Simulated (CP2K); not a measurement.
**CH3FOSi (SMILES F[SiH]1CO1) at GFN1-xTB**

What is the vertical electron affinity of CH3FOSi at GFN1-xTB? 

The calculation is run with CP2K 2026.2.

2 further runs of the same task are left out: 1 that didn't finish, 1 set aside as unsound or not needed.

### Step 1. The system as given

CH3FOSi: 7 atoms, total charge 0, spin state singlet. SMILES: `F[SiH]1CO1`. The coordinates come from a GFN2-xTB relaxation.

Bond lengths: F1–Si2 1.601 Å, Si2–C3 1.836 Å, Si2–O4 1.629 Å, C3–O4 1.490 Å, Si2–H5 1.429 Å, C3–H6 1.080 Å, C3–H7 1.081 Å. Some angles: F1–Si2–C3 118.7°, F1–Si2–O4 115.5°, C3–Si2–O4 50.5°, Si2–C3–O4 57.5°, Si2–O4–C3 72.0°, F1–Si2–H5 110.3°, C3–Si2–H5 127.5°, O4–Si2–H5 121.3°, Si2–C3–H6 122.7°, Si2–C3–H7 122.1°.

### Step 2. Energy and forces at GFN1-xTB

molecule.inp

```
&FORCE_EVAL
   METHOD QS
   &DFT
      ! Quickstep
      &QS
         METHOD XTB
         EPS_DEFAULT 1.0E-10
         &XTB
            GFN_TYPE TBLITE
            &TBLITE
               METHOD GFN1
            &END TBLITE
            CHECK_ATOMIC_CHARGES F
         &END XTB
      &END QS
      &POISSON
         PERIODIC NONE
         POISSON_SOLVER ANALYTIC
      &END POISSON
      &SCF
         SCF_GUESS ATOMIC
         EPS_SCF 1.0E-06
         MAX_SCF 150
         ADDED_MOS 2
         &DIAGONALIZATION
            ALGORITHM STANDARD
         &END DIAGONALIZATION
         &MIXING
            METHOD DIRECT_P_MIXING
            ALPHA 0.4
         &END MIXING
         &SMEAR ON
            METHOD FERMI_DIRAC
            ELECTRONIC_TEMPERATURE [K] 300
         &END SMEAR
      &END SCF
      &PRINT
         &MOMENTS
            PERIODIC F
            REFERENCE COM
            MAX_MOMENT 1
         &END MOMENTS
         &MO ON
            ENERGIES T
            OCCUPATION_NUMBERS T
            NDIGITS 6
            &EACH
               QS_SCF 0
            &END EACH
            ADD_LAST NUMERIC
         &END MO
         &HIRSHFELD OFF
         &END HIRSHFELD
      &END PRINT
   &END DFT
   ! structure
   &SUBSYS
      &CELL
         ABC 11.9 9.9 11.3
         PERIODIC NONE
      &END CELL
      &COORD
         UNIT bohr
         F     -4.0012494    -0.0733403     0.6044289
         Si    -1.3764009     0.2551130    -0.8656268
         C      1.5802079     0.0702978     0.9413104
         O      0.6011975    -2.0858230    -0.5822813
         H     -1.7780055     1.4743454    -3.2412960
         H      3.3642605     0.7391475     0.2101186
         H      1.6099900    -0.3797216     2.9333652
      &END COORD
      &TOPOLOGY
         &CENTER_COORDINATES
         &END CENTER_COORDINATES
      &END TOPOLOGY
   &END SUBSYS
   ! extra output
   &PRINT
      &FORCES ON
      &END FORCES
   &END PRINT
&END FORCE_EVAL
&GLOBAL
   PROJECT molecule
   RUN_TYPE ENERGY_FORCE
   PRINT_LEVEL MEDIUM
&END GLOBAL
```

Started as:

```console
$ OMP_NUM_THREADS=1 cp2k.psmp -i molecule.inp -o molecule.out
```

Log:

```text
CP2K| version string:                                       CP2K version 2026.2
[...]
 GLOBAL| Method name                                                        CP2K
[...]
 GLOBAL| Run type                                                   ENERGY_FORCE
[...]
                             - Atoms:                                          7
[...]
                             - Spherical basis functions:                     27
[...]
 Number of electrons:                                                         24
[...]
  *** SCF run converged in    21 steps ***
[...]
  Fermi energy:                                                -0.23737623874579
[...]
 TB_DIPOLE| Moment [Debye]          0.54809197       2.70101891      -0.33017728
 TB_DIPOLE| Derivative [a.u.]       0.00000000       0.00000000       0.00000000
[...]
 ENERGY| Total FORCE_EVAL ( QS ) energy [hartree]            -15.504634945870702
 FORCES| Atomic forces [hartree/bohr]
 FORCES|   Atom     x               y               z               |f|
 FORCES|      1  8.41655908E-03  2.29296387E-03 -8.22717728E-03   1.19909381E-02
 FORCES|      2 -6.73105178E-03  2.98800946E-03  1.26583060E-02   1.46447249E-02
 FORCES|      3 -1.16540889E-02  2.20306692E-02  7.71489903E-04   2.49351834E-02
 FORCES|      4 -2.59201859E-03 -1.84355183E-02 -1.35955962E-02   2.30527034E-02
 FORCES|      5 -7.32999446E-04 -3.90598015E-03  1.65232904E-03   4.30397031E-03
 FORCES|      6  8.52955534E-03 -2.11913404E-03  1.78971091E-03   8.96923121E-03
 FORCES|      7  4.76404432E-03 -2.85100998E-03  4.95093766E-03   7.43882786E-03
 FORCES| Sum     1.54390389E-16 -1.70870262E-16  5.46437895E-17
 FORCES| Total atomic force                                       2.36683296E-16
[...]
```

Run time: 1.1 s. Hardware: 1 thread of Intel Xeon Platinum 8375C at 2.90GHz (Ice Lake), shared host; peak memory 0.19 GiB.

### Step 3. The doublet anion at the same level

mol.inp

```
&FORCE_EVAL
  METHOD QS
  &DFT
    CHARGE -1
    MULTIPLICITY 2
    UKS T
    ! Quickstep
    &QS
      METHOD XTB
      EPS_DEFAULT 1.0E-10
      &XTB
        GFN_TYPE TBLITE
        &TBLITE
          METHOD GFN1
        &END TBLITE
        CHECK_ATOMIC_CHARGES F
      &END XTB
    &END QS
    ! no periodic images
    &POISSON
      PERIODIC NONE
      POISSON_SOLVER ANALYTIC
    &END POISSON
    &SCF
      SCF_GUESS ATOMIC
      EPS_SCF 1.0E-06
      MAX_SCF 150
      ADDED_MOS 2
      &DIAGONALIZATION
        ALGORITHM STANDARD
      &END DIAGONALIZATION
      &MIXING
        METHOD DIRECT_P_MIXING
        ALPHA 0.4
      &END MIXING
      &SMEAR ON
        METHOD FERMI_DIRAC
        ELECTRONIC_TEMPERATURE [K] 300
      &END SMEAR
    &END SCF
    ! extra output
    &PRINT
      &MOMENTS
        PERIODIC F
        REFERENCE COM
        MAX_MOMENT 1
      &END MOMENTS
      &MO ON
        ENERGIES T
        OCCUPATION_NUMBERS T
        NDIGITS 6
        &EACH
          QS_SCF 0
        &END EACH
        ADD_LAST NUMERIC
      &END MO
      &HIRSHFELD OFF
      &END HIRSHFELD
    &END PRINT
  &END DFT
  &SUBSYS
    &CELL
      ABC 11.9 9.9 11.3
      PERIODIC NONE
    &END CELL
    &COORD
      UNIT bohr
      F     -4.0012494    -0.0733403     0.6044289
      Si    -1.3764009     0.2551130    -0.8656268
      C      1.5802079     0.0702978     0.9413104
      O      0.6011975    -2.0858230    -0.5822813
      H     -1.7780055     1.4743454    -3.2412960
      H      3.3642605     0.7391475     0.2101186
      H      1.6099900    -0.3797216     2.9333652
    &END COORD
    &TOPOLOGY
      &CENTER_COORDINATES
      &END CENTER_COORDINATES
    &END TOPOLOGY
  &END SUBSYS
  &PRINT
    &FORCES ON
    &END FORCES
  &END PRINT
&END FORCE_EVAL

&GLOBAL
  PROJECT_NAME mol
  RUN_TYPE ENERGY_FORCE
  PRINT_LEVEL MEDIUM
&END GLOBAL
```

Started as:

```console
$ OMP_NUM_THREADS=1 cp2k.psmp -i mol.inp -o mol.out
```

Log:

```text
CP2K| version string:                                       CP2K version 2026.2
[...]
 GLOBAL| Method name                                                        CP2K
[...]
 GLOBAL| Run type                                                   ENERGY_FORCE
[...]
                             - Atoms:                                          7
[...]
                             - Spherical basis functions:                     27
[...]
 Number of electrons:                                                         13
[...]
  *** SCF run converged in    14 steps ***
[...]
  Fermi energy:                                                 0.03764971603748
[...]
 TB_DIPOLE| Moment [Debye]         -0.57628986       1.40561587       0.41447494
 TB_DIPOLE| Derivative [a.u.]       0.00000000       0.00000000       0.00000000
[...]
 ENERGY| Total FORCE_EVAL ( QS ) energy [hartree]            -15.588373311745242
 FORCES| Atomic forces [hartree/bohr]
 FORCES|   Atom     x               y               z               |f|
 FORCES|      1 -2.82686636E-02 -2.37686542E-02  7.56589568E-03   3.77002525E-02
 FORCES|      2 -2.56698110E-02  9.86356911E-02 -2.07926644E-02   1.04020544E-01
 FORCES|      3  3.47411991E-02  1.87040488E-03  3.49306685E-02   4.93011250E-02
 FORCES|      4  7.46017791E-03 -3.79884038E-02 -1.15376684E-02   4.03966691E-02
 FORCES|      5 -1.07563585E-02 -2.81928564E-02 -2.08539280E-02   3.66800043E-02
 FORCES|      6  1.12827238E-02 -1.11765147E-03  1.55052539E-03   1.14434755E-02
 FORCES|      7  1.12107322E-02 -9.43853010E-03  9.13717133E-03   1.72700396E-02
 FORCES| Sum    -1.19695920E-16 -6.41847686E-17  3.64291930E-17
 FORCES| Total atomic force                                       1.40619642E-16
[...]
```

It took 1.1 s on 1 thread of Intel Xeon Platinum 8375C at 2.90GHz (Ice Lake), shared host; peak memory 0.19 GiB.

### Step 4. Outcome

Level: GFN1-xTB.

| quantity | value |
| --- | --- |
| singlet CH3FOSi: total energy | -15.50463 Eh |
| singlet CH3FOSi: dipole moment (from atomic charges alone) | 2.78 D |
| singlet CH3FOSi: HOMO energy | -11.28 eV |
| singlet CH3FOSi: LUMO energy | -5.56 eV |
| singlet CH3FOSi: HOMO–LUMO gap | 5.72 eV |
| singlet CH3FOSi: largest force on an atom | 1.282 eV/Å |
| doublet anion: total energy | -15.58837 Eh |
| doublet anion: HOMO energy (highest over α and β) | 0.80 eV |
| doublet anion: LUMO energy (lowest over α and β) | 1.25 eV |
| doublet anion: largest force on an atom | 5.349 eV/Å |
| vertical electron affinity (to the doublet anion) | 2.279 eV |

What this shows: The largest force (singlet CH3FOSi) is 1.28 eV/Å: the shape isn't a stationary point for this species at this level. A minimal valence basis can't be trusted even for the sign of an electron affinity. No empirical shift is applied, and without it xTB methods put this difference several eV too high. The dipole (singlet CH3FOSi) comes from point charges on the atoms alone, without atomic dipoles, so it is partial. The HOMO (doublet anion) lies at positive energy, 0.80 eV: the electron is unbound at this level or held by a compact basis; values depend on the basis.
